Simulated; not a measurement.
# ZnCrC6N6: what a guessed cell relaxes into, part 3 of 4

Aim: relax a trial structure of ZnCrC6N6 and see where it ends.

DFT PBE, scalar-relativistic, plane waves, PAW.

## 4. Final relaxation

The end of the coarse run is made exact in the group found at a tolerance of 0.06 Å and reduced to its primitive cell.

input.yaml reads:

```yaml
crystal:
  lattice:
    - [0.0, 5.322040941, 5.322040941]
    - [5.322040941, 0.0, 5.322040941]
    - [5.322040941, 5.322040941, 0.0]
  atoms:
    - { symbol: Zn, position: [0.5, 0.5, 0.5] }
    - { symbol: Cr, position: [0.0, 0.0, 0.0], spin: 1.73 }
    - { symbol: C, position: [0.8110911861, 0.1889088139, 0.1889088139] }
    - { symbol: C, position: [0.1889088139, 0.8110911861, 0.1889088139] }
    - { symbol: C, position: [0.1889088139, 0.1889088139, 0.8110911861] }
    - { symbol: C, position: [0.1889088139, 0.8110911861, 0.8110911861] }
    - { symbol: C, position: [0.8110911861, 0.1889088139, 0.8110911861] }
    - { symbol: C, position: [0.8110911861, 0.8110911861, 0.1889088139] }
    - { symbol: "N", position: [0.7014140212, 0.2985859788, 0.2985859788] }
    - { symbol: "N", position: [0.2985859788, 0.7014140212, 0.2985859788] }
    - { symbol: "N", position: [0.2985859788, 0.2985859788, 0.7014140212] }
    - { symbol: "N", position: [0.2985859788, 0.7014140212, 0.7014140212] }
    - { symbol: "N", position: [0.7014140212, 0.2985859788, 0.7014140212] }
    - { symbol: "N", position: [0.7014140212, 0.7014140212, 0.2985859788] }
basis:
  ecutwfc: 420
kpoints:
  mp_grid: { grid: [6, 6, 6] }
hamiltonian:
  xc: pbe
scf:
  occupations: { method: gaussian, width: 0.1 }
output:
  forces: true
  stress: true
  eigenvalues: true
  populations: true
  write_density: true
  write_potential: true
  elf: true
  volumetric_format: npy
magnetization:
  spin_polarized: true
relax:
  adjacent_minimum: "off"
  f_tol: 0.01
  max_steps: 80
  cell: { stress_tol: 0.05 }
```

Started as:

```
$ dft run input.yaml --threads 1 --pin off --max-ram 2560MiB --backend cpu --events-out ev --progress --plain --runs-dir out
```

Standard output:

```text
Warning: RAYON_NUM_THREADS=1 ignored (pool sized by the plan → 1); use --threads N
Engine: dft, x86_64-unknown-linux-gnu
Pseudopotentials: kind: paw
Pseudopotential: Zn, paw, valence charge 12, recommended cutoff 420 eV (normal), Zn.paw
Pseudopotential: Cr, paw, valence charge 14, recommended cutoff 420 eV (normal), Cr.paw
Pseudopotential: C, paw, valence charge 4, recommended cutoff 420 eV (normal), C.paw
Pseudopotential: N, paw, valence charge 5, recommended cutoff 420 eV (normal), N.paw
Functional definition: PBE
  parameter kappa = 0.804
  parameter beta = 0.06672455060314922
  exchange = pbe_x(kappa = kappa, mu = beta*pi^2/3)
  correlation = pbe_c(beta = beta)
Crystal: 14 atoms, lattice volume = 301.484 Å³
Basis set: ecut = 420 eV, 5961 PW (Γ), exchange–correlation on 108×108×108 points (8 copies of the dense FFT grid, shifted against one another)
Bands: 55, of which v1, the nominal top of the filled ones, is band 40 counted from 1 (39 counted from 0)
Symmetry: 48 space group operations
Space group: Fm-3m (ITA 225), of the structure as read, at distance tolerance 6.7e-5 Å
Magnetic group: BNS 225.116 (UNI 1618), of the structure as read, at distance tolerance 6.7e-5 Å
k-points: 16 of 216
Non-local potential: Zn, projectors of the file, l = 0: 2, l = 1: 2, l = 2: 3, l = 3: 1
Non-local potential: Cr, projectors of the file, l = 0: 3, l = 1: 2, l = 2: 3, l = 3: 1
Non-local potential: C, projectors of the file, l = 0: 2, l = 1: 2, l = 2: 1
Non-local potential: N, projectors of the file, l = 0: 2, l = 1: 2, l = 2: 1
PAW form: soft (Blöchl's): semilocal exchange-correlation on the pseudo side does not see the compensation charge
PAW one-centre angular grid: Zn, 590 points (default); XC on 64 Gauss nodes
PAW one-centre angular grid: Cr, 590 points (default); XC on 64 Gauss nodes
PAW one-centre angular grid: C, 110 points (default); XC on 64 Gauss nodes
PAW one-centre angular grid: N, 110 points (default); XC on 64 Gauss nodes
Initial density: superposition of atomic densities (chi_scale 0.1, normalization cell, long waves kept (reshape's long-wave potential 0.17 eV rms))
Starting moments: Σ|m| = 1.73 μB on 1 of 14 sites
Initial wavefunctions: pseudopotential atomic-orbital guess
Functional: x = pbe(κ = 0.804, μ = 0.2195149727645171), c = pbe(β = 0.06672455060314922)
SCF iter   1: F=—  HF=-10507.422970 eV  |F-HF|=—  |Δ(HF+E_count)|=         —  Δρ=4.73e-2 (↑4.52e-2 ↓4.73e-2)  dr2=2.03e1  dr2_m=1.82e-1  M=2.000 μB ∫|m|=2.228 μB  β_m=0.30  ethr=3.10e-3  ⟨swp⟩=5.8  Hψ=6740  notcnv=0  defer=140
Mixer restart at iter 1: flushing history
preconditioner: auto → none  [metal: Δε(μ)=0.018 eV  Ē_g=11.158 eV  σ=0.100 eV  W_gap=0.10  n_scr=58 (ndim 8)  ℏωp=18.1 eV  f_vac=0.314  D(μ)=11.67/eV (n_scr^D=112)  sad-step TF]
SCF iter   2: F=—  HF=-10503.804296 eV  |F-HF|=—  |Δ(HF+E_count)|=    3.62e0  Δρ=3.18e-2 (↑3.07e-2 ↓3.18e-2)  dr2=1.01e1  dr2_m=1.20e-1  M=2.000 μB ∫|m|=2.306 μB  β_m=0.59  ethr=3.10e-3  ⟨swp⟩=2.0  Hψ=3160  notcnv=0  defer=276
SCF iter   3: F=—  HF=-10500.330447 eV  |F-HF|=—  |Δ(HF+E_count)|=    3.47e0  Δρ=1.65e-2 (↑1.65e-2 ↓1.47e-2)  dr2=2.89e0  dr2_m=8.17e-3  M=2.000 μB ∫|m|=2.450 μB  β_m=0.49  ethr=3.10e-3  ⟨swp⟩=3.0  Hψ=3553  notcnv=0  defer=259
SCF iter   4: F=—  HF=-10499.993119 eV  |F-HF|=—  |Δ(HF+E_count)|=   3.37e-1  Δρ=5.78e-3 (↑5.78e-3 ↓3.41e-3)  dr2=2.69e-1  dr2_m=1.26e-2  M=2.001 μB ∫|m|=2.538 μB  β_m=0.47  ethr=3.10e-3  ⟨swp⟩=3.0  Hψ=3628  notcnv=0  defer=279
SCF iter   5: F=—  HF=-10499.980962 eV  |F-HF|=—  |Δ(HF+E_count)|=         —  Δρ=4.17e-3 (↑3.58e-3 ↓4.17e-3)  dr2=3.14e-1  dr2_m=2.83e-3  M=2.000 μB ∫|m|=2.550 μB  β_m=0.47  ethr=3.36e-4  ⟨swp⟩=2.5  Hψ=3104  notcnv=0  defer=278
Mixer restart at iter 5: flushing history
SCF iter   6: F=—  HF=-10500.099760 eV  |F-HF|=—  |Δ(HF+E_count)|=   1.19e-1  Δρ=7.83e-3 (↑7.83e-3 ↓6.22e-3)  dr2=1.06e0  dr2_m=1.89e-2  M=2.084 μB ∫|m|=2.691 μB  β_m=0.29  ethr=3.36e-4  ⟨swp⟩=3.0  Hψ=3222  notcnv=0  defer=278  recentre
SCF iter   7: F=—  HF=-10499.960343 eV  |F-HF|=—  |Δ(HF+E_count)|=   1.39e-1  Δρ=1.70e-3 (↑1.24e-3 ↓1.70e-3)  dr2=2.98e-2  dr2_m=1.73e-3  M=2.000 μB ∫|m|=2.579 μB  β_m=0.43  ethr=3.36e-4  ⟨swp⟩=2.1  Hψ=3367  notcnv=0  defer=278
SCF iter   8: F=—  HF=-10499.965020 eV  |F-HF|=—  |Δ(HF+E_count)|=   4.68e-3  Δρ=7.62e-4 (↑7.62e-4 ↓5.90e-4)  dr2=2.21e-3  dr2_m=4.80e-4  M=2.000 μB ∫|m|=2.608 μB  β_m=0.38  ethr=3.73e-5  ⟨swp⟩=2.1  Hψ=2590  notcnv=0  defer=278
SCF iter   9: F=—  HF=-10499.964783 eV  |F-HF|=—  |Δ(HF+E_count)|=   2.37e-4  Δρ=2.03e-4 (↑1.59e-4 ↓2.03e-4)  dr2=1.47e-4  dr2_m=4.64e-5  M=2.000 μB ∫|m|=2.617 μB  β_m=0.45  ethr=2.76e-6  ⟨swp⟩=2.0  Hψ=2826  notcnv=0  defer=278
SCF iter  10: F=—  HF=-10499.964801 eV  |F-HF|=—  |Δ(HF+E_count)|=   1.83e-5  Δρ=1.33e-4 (↑1.33e-4 ↓6.75e-5)  dr2=3.69e-5  dr2_m=2.02e-5  M=2.000 μB ∫|m|=2.621 μB  β_m=0.50  ethr=1.84e-7  ⟨swp⟩=2.0  Hψ=2771  notcnv=0  defer=278
SCF iter  11: F=—  HF=-10499.964878 eV  |F-HF|=—  |Δ(HF+E_count)|=   7.69e-5  Δρ=5.71e-5 (↑3.33e-5 ↓5.71e-5)  dr2=1.15e-5  dr2_m=3.20e-6  M=2.000 μB ∫|m|=2.625 μB  β_m=0.51  ethr=4.61e-8  ⟨swp⟩=2.0  Hψ=3022  notcnv=0  defer=278
SCF iter  12: F=—  HF=-10499.964879 eV  |F-HF|=—  |Δ(HF+E_count)|=   5.76e-7  Δρ=2.17e-5 (↑2.02e-5 ↓2.17e-5)  dr2=3.47e-7  dr2_m=1.09e-6  M=2.000 μB ∫|m|=2.628 μB  β_m=0.70  ethr=1.44e-8  ⟨swp⟩=1.7  Hψ=2572  notcnv=0  defer=278
SCF iter  13: F=—  HF=-10499.964880 eV  |F-HF|=—  |Δ(HF+E_count)|=   1.20e-6  Δρ=9.63e-6 (↑8.31e-6 ↓9.63e-6)  dr2=1.95e-7  dr2_m=1.87e-7  M=2.000 μB ∫|m|=2.630 μB  β_m=0.72  ethr=4.33e-10  ⟨swp⟩=2.3  Hψ=2942  notcnv=0  defer=278
SCF iter  14: F=—  HF=-10499.964880 eV  |F-HF|=—  |Δ(HF+E_count)|=   1.60e-7  Δρ=2.32e-6 (↑2.32e-6 ↓2.22e-6)  dr2=5.81e-9  dr2_m=1.31e-8  M=2.000 μB ∫|m|=2.631 μB  β_m=0.77  ethr=2.44e-10  ⟨swp⟩=2.0  Hψ=2925  notcnv=0  defer=278
SCF iter  15: F=-10499.964880 eV  HF=-10499.964880 eV  |F-HF|=1.39e-8  |Δ(HF+E_count)|=   1.35e-8  Δρ=1.15e-6 (↑5.38e-7 ↓1.15e-6)  dr2=1.50e-8  dr2_m=3.84e-10  M=2.000 μB ∫|m|=2.631 μB  ethr=7.26e-12  ⟨swp⟩=12.4  Hψ=12543  notcnv=0
SCF 1 converged in 15 iterations: F = -10499.964880 eV  dr2 = 1.50e-8
relax step   1: F+E_penalty+E_count = -10499.96488020 eV  Δ(F+E_penalty+E_count) = +0.000e0 eV  max|allowed force component| = 2.085e-3 eV/Å  Δτ_max = 0.0000 Å  P = +0.072 GPa  Ω = 301.484 Å³  (15 SCF iters, dr2 threshold 1.00e-7 eV, accepted)
[... 16 lines left out ...]
relax step   2: F+E_penalty+E_count = -10499.96442781 eV  Δ(F+E_penalty+E_count) = +4.524e-4 eV  max|allowed force component| = 5.496e-3 eV/Å  Δτ_max = 0.0002 Å  P = +0.020 GPa  Ω = 301.760 Å³  energy of the carried Pulay correction = -5.343e-4 eV  (9 SCF iters, dr2 threshold 1.31e-8 eV, accepted)
[... 13 lines left out ...]
relax step   3: F+E_penalty+E_count = -10499.96467478 eV  Δ(F+E_penalty+E_count) = -2.470e-4 eV  max|allowed force component| = 5.461e-3 eV/Å  Δτ_max = 0.0000 Å  P = +0.023 GPa  Ω = 301.760 Å³  stress off target by 2.28e-2 GPa  SCF on the basis re-selected at this cell (its energy is not comparable with the rows above)  (8 SCF iters)
[... 1 line left out ...]
WARN: The output density's exchange-correlation potential varies sharply where the density is thin. Do not read a vacuum level from v_tot or v_xc, or from such a field of the output density. On a cell that repeats whose density bears no net charge and no dipole along the vacuum's axis use v_es (v_loc + v_h of the components); under efield.dipole_correction with no amplitude use v_es + v_field, which holds any external_charges[].barrier, or the levels of the report's work_function block, which leave it out; under a non-zero efield.amplitude the vacuum is tilted and has no level; on a cell that repeats and bears such a dipole with no correction it is tilted too, and efield.dipole_correction with no amplitude gives each side of its ramp a level where efield: is served; in a cell that repeats whose density bears a net charge (total_charge, or a fill off its count) it is curved and has none; of a slab under crystal.periodic whose density bears no net charge use v_es, which has a level on each side, short of where the two are joined; of another it falls or rises all the way out and has none; of a slab beside external_charges read slab_vacuum_level instead, which it has where they leave it neutral. The grid or the basis barely resolves most such structure, and the values can differ between equally converged runs; as a rule a tighter scf.convergence.dr2_threshold does not remove it. Where the density itself ripples (under the LDA too) a higher basis.ecutwfc lessens it. The files hold the spikes' plane waves up to the density's cutoff. Files: v_tot_of_output_density and the like, and their columns of v_z.tsv (output.write_potential); v_xc_of_output_density and the like, and their columns of v_comp_z.tsv (output.write_potential_components). Measured: with its Gaussian average of σ = 0.25 Å subtracted twice, the exchange-correlation potential is over 0.1 eV at 1920 of the grid points where the equally averaged density (valence and model cores) is under 1e-3 e/Å³, and 1.18 eV at the most among them, at an averaged density of 1.1e-4 e/Å³. The input density's (outcome.potential() and, of a run that writes arrays, v_tot and v_xc) is over 0.1 eV, so measured, at 1920 points of its own thin density, 1.18 eV at the most. See output.write_potential in the manual, Limitations
SCF converged after 8 iterations
Magnetization: 2.0000 μB (41.0000 up, 39.0000 down)
Absolute magnetization: 2.6324 μB (∫|ρ↑−ρ↓|, with the PAW one-centre terms)
Spin contamination: 0.0656 ħ² per cell (⟨S²⟩ above its minimum at these occupations)
Per-site moments (μB) at R_I (Å): [(0.003101791093949393, 0.884701330697012), (1.5724480269052457, 0.829707305534038), (-0.01757236688572817, 0.48160138250953943), (-0.017572366885728153, 0.48160138250953943), (-0.017572366885728222, 0.48160138250953965), (-0.017572366885728215, 0.4816013825095404), (-0.01757236688572821, 0.4816013825095404), (-0.017572366885728233, 0.48160138250954), (0.01997792384706821, 0.48160138250953943), (0.019977923847068247, 0.48160138250953943), (0.019977923847068212, 0.48160138250953965), (0.01997792384706833, 0.4816013825095404), (0.019977923847068285, 0.4816013825095404), (0.019977923847068244, 0.48160138250954)]
Free energy (F): -10499.964675 eV
Harris-Foulkes:  -10499.964675 eV  (|F-HF|=2.91e-11)
Internal energy: -10499.910050 eV  (E = F + TS)
E sigma→0 (E₀):  -10499.937363 eV
Entropy (-TS):   -0.054624 eV (-3.902 meV/atom)
Fermi energy:    -2.091264 eV
--- Per-component energies (eV) ---
  E_band       = -916.033834
  E_kinetic    = 1744.913764
  E_local      = -10118.447044  (includes V_loc(G=0)·N_el)
  E_nonlocal   = 1150.350689
  E_hartree    = 4056.441117
  E_xc         = -901.387130
  E_vxc        = -1011.453844  (∫ρ·V_xc dr)
  E_paw        = -4384.243853  (= ΣΔE_a)
  E_vpaw       = -794.280580  (= ΣTr[D̂ρ^β])
  E_aug_tail   = 0.000639  (compensation charges beyond the density's cutoff)
  E_ewald      = -2047.538232
  E_smearing   = -0.054624  (= −TS)
  E_closure    = -0.000000  (closes the sum)
  Σ components = -10499.964675   (vs F -10499.964675, Δ=0.00e0)
--- Forces (eV/Å), atoms counted from 1 ---
  atom   1  Zn     0.00000000     0.00000000     0.00000000
  atom   2  Cr     0.00000000     0.00000000     0.00000000
  atom   3  C      0.00546109    -0.00000000    -0.00000000
  atom   4  C     -0.00000000     0.00546109    -0.00000000
  atom   5  C     -0.00000000    -0.00000000     0.00546109
  atom   6  C     -0.00546109     0.00000000     0.00000000
  atom   7  C      0.00000000    -0.00546109     0.00000000
  atom   8  C      0.00000000     0.00000000    -0.00546109
  atom   9  N     -0.00446050     0.00000000     0.00000000
  atom  10  N      0.00000000    -0.00446050     0.00000000
  atom  11  N      0.00000000     0.00000000    -0.00446050
  atom  12  N      0.00446050    -0.00000000    -0.00000000
  atom  13  N     -0.00000000     0.00446050    -0.00000000
  atom  14  N     -0.00000000    -0.00000000     0.00446050
  max |Σ_I F_I| component: 2.17e-17 eV/Å
--- Stress (GPa, compression-positive) ---
        0.022784      -0.000000      -0.000000
       -0.000000       0.022784      -0.000000
       -0.000000      -0.000000       0.022784
  P = ⅓ Tr σ = 0.0228 GPa (0.228 kbar)
--- Band table (eV; the first three rows and the last of 32) ---
[... 4 lines left out ...]
--- Relaxed structure (2 steps of the walk, 2 accepted, 1 SCFs on fresh bases) ---
  F+E_penalty+E_count = -10499.96467478 eV   max|allowed force component| = 5.461e-3 eV/Å   (the final SCF, on the basis selected at the relaxed cell)
  cell:  # Å, volume = 301.7596 Å³
    - [-1.5923037602798717e-36, 5.32366065149234, 5.32366065149234]
    - [5.32366065149234, -7.961518801399357e-37, 5.32366065149234]
    - [5.32366065149234, 5.32366065149234, 3.980759400699679e-36]
  atoms:
    - { symbol: Zn, position: [0.5, 0.5, 0.5] }
    - { symbol: Cr, position: [-1.4551374778759696e-21, 3.6378436946900088e-22, 1.4551374778759651e-21] }
    - { symbol: C, position: [0.8110875409371141, 0.1889124590628859, 0.1889124590628859] }
    - { symbol: C, position: [0.1889124590628859, 0.8110875409371141, 0.1889124590628859] }
    - { symbol: C, position: [0.18891245906288587, 0.18891245906288587, 0.8110875409371141] }
    - { symbol: C, position: [0.1889124590628859, 0.8110875409371141, 0.8110875409371141] }
    - { symbol: C, position: [0.8110875409371141, 0.1889124590628859, 0.8110875409371141] }
    - { symbol: C, position: [0.8110875409371141, 0.8110875409371141, 0.1889124590628859] }
    - { symbol: N, position: [0.7014338102164916, 0.29856618978350835, 0.29856618978350835] }
    - { symbol: N, position: [0.29856618978350835, 0.7014338102164916, 0.29856618978350835] }
    - { symbol: N, position: [0.29856618978350835, 0.29856618978350835, 0.7014338102164916] }
    - { symbol: N, position: [0.29856618978350846, 0.7014338102164915, 0.7014338102164914] }
    - { symbol: N, position: [0.7014338102164915, 0.29856618978350846, 0.7014338102164914] }
    - { symbol: N, position: [0.7014338102164915, 0.7014338102164915, 0.29856618978350846] }
--- Löwdin populations: 14 sites ---
  site symbol       q [e]    m [muB]
     0     Zn     10.5046     0.0005
     1     Cr     13.0122     1.9733
     2      C      4.0296    -0.0636
     3      C      4.0296    -0.0636
     4      C      4.0296    -0.0636
     5      C      4.0296    -0.0636
     6      C      4.0296    -0.0636
     7      C      4.0296    -0.0636
     8      N      5.2455     0.0646
     9      N      5.2455     0.0646
    10      N      5.2455     0.0646
    11      N      5.2455     0.0646
    12      N      5.2455     0.0646
    13      N      5.2455     0.0646
  spilling = 0.010406 (of n_electrons = 80.000000)
```

It took 47 s on 1 thread of AMD EPYC 9R45 (Zen 5), shared host; peak memory 0.94 GiB.

Step by step:

```
step  E - E(step 1) (eV/cell)  largest force component (eV/Å)  pressure (GPa)  volume (Å³)
   1                   0.0000                          0.0021            0.07       301.48
   2                   0.0005                          0.0055            0.02       301.76
   3                   0.0002                          0.0055            0.02       301.76
```

Step 1 is the start. Step 3 repeats the geometry before it on a plane-wave basis chosen anew for that cell, so its energy need not be comparable with the rows above.

|  | before | after | change |
| --- | --- | --- | --- |
| a (Å) | 7.527 | 7.529 | 0.0 % |
| b (Å) | 7.527 | 7.529 | 0.0 % |
| c (Å) | 7.527 | 7.529 | 0.0 % |
| volume (Å³/atom) | 21.53 | 21.55 | +0.1 % |
| shortest distance (Å) | 1.167 | 1.168 | 0.0 % |
| space group (0.01 Å) | Fm-3m | Fm-3m | same |

The run keeps the 48 symmetry operations of the start, so it could not have lowered the symmetry.

By site:

| atom | moment in the atom's sphere (μB) | Löwdin electrons |
| --- | --- | --- |
| Zn1 | 0.00 | 10.50 |
| Cr2 | 1.57 | 13.01 |
| C3 | -0.02 | 4.03 |
| C4 | -0.02 | 4.03 |
| C5 | -0.02 | 4.03 |
| C6 | -0.02 | 4.03 |
| C7 | -0.02 | 4.03 |
| C8 | -0.02 | 4.03 |
| N9 | 0.02 | 5.25 |
| N10 | 0.02 | 5.25 |
| N11 | 0.02 | 5.25 |
| N12 | 0.02 | 5.25 |
| N13 | 0.02 | 5.25 |
| N14 | 0.02 | 5.25 |

The Löwdin counts miss 0.83 of the 80 electrons, which the atomic orbitals do not span, so they are no charges.

Density in a lattice plane of the grid's cell (edges 7.53 and 7.53 Å, at 0.189 of the third edge), which holds C.

Ten even steps from ' ' (0.00 e/Å³) to '@' (2.20 e/Å³):
```
..........                        ..........    
..::--====::..                  ..::====--::..  
  ..==####**==::..            ..::==**####==::..
  ..::++##%%@@**--..          ..::++%%@@##**--..
    ..::==**%%%%**--..          ::++##@@##++--..
        ..::--++++--::          ..::==++==--::..
            ....::::..            ....::....    
                                                
                                                
                                                
                                ..              
                              ..::::::..        
                              ..::++++--..      
                                ::++%%**--..    
                                ..==%%@@**::    
                                  ::**%%##==..  
                                  ..--**%%**--..
                                    ..--++++--..
                                      ....::::..
                                          ......
```
Columns run along the first of these edges and rows up along the second, over one cell in 24 and 20 even steps from the bottom left corner. Atoms in the plane (fractional): C at (0.81, 0.19), C at (0.19, 0.81), C at (0.81, 0.81).

ELF in the same plane.

Ten even steps from ' ' (0.00) to '@' (0.91):
```
::**%%%%##++==::..        ::--==**##%%%%++......
::%%@@@@####**++==::      ::==++######@@@@##::..
::##@@%%--==##%%**==::    ::==**%%%%++::##@@%%--
::++@@%%--..**@@%%##++..  ..==**%%@@##::..##@@**
--::**%%**==##@@%%%%##==    ::**##%%@@%%++++%%##
==....++####%%%%%%%%##**::    ==##%%%%%%%%####**
--..  ..--++**########**--    ..==**########**++
::        ::--==++++++==::        ::==++++++==--
..          ....::::::..              ..::::::::
                            ..----::            
                          ..==**####++--        
                          ::==**##%%##**==..    
                          ::==**%%%%%%%%**==::  
                          ..--**%%@@@@@@%%**==::
..                          ::++##%%##**####**--
::                          ..--**##++..::**##++
--                            ..==####++==**%%##
==..                            ..--##@@@@@@@@%%
::..                              ..::++%%@@%%**
..::--==--::..            ....::--==--::::::::::
```
Columns run along the first of these edges and rows up along the second, over one cell in 24 and 20 even steps from the bottom left corner. Atoms in the plane (fractional): C at (0.81, 0.19), C at (0.19, 0.81), C at (0.81, 0.81).

Both are smooth fields of the valence electrons: close to the nuclei they are not physical.

Spin density (up less down) in a lattice plane of the grid's cell (edges 7.53 and 7.53 Å, at 0.189 of the third edge), which holds C.

Ten even steps from ' ' (-0.05 e/Å³) to '@' (0.06 e/Å³):
```
##++==----========================----==++%%@@@@
##++--::::--======================--::::--++%%@@
##++--    ::--====================--::    ::++**
++++--..  ..--==++==============++==--::  ..--++
======--::::--==++++++==========++++==--::::::==
========------==++++++============++++====----==
==================++++==============++++========
================================================
================================================
================================================
================================================
================================++++++==========
================================++++++++========
================================================
==================================----------====
==================================--::....::--==
==================================--::    ..::--
======================================--::::--==
======================================++++++++++
**++==================================++**######
```
Columns run along the first of these edges and rows up along the second, over one cell in 24 and 20 even steps from the bottom left corner. Atoms in the plane (fractional): C at (0.81, 0.19), C at (0.19, 0.81), C at (0.81, 0.81).

Maxima of ELF outside the ion cores: 0.94 in the shell around C, 0.6 Å from C; 0.92 in the shell around N, 0.6 Å from N; 0.86 beside N, off the lines to its neighbours, 0.6 Å from N.

(Continued in part 4 of 4.)
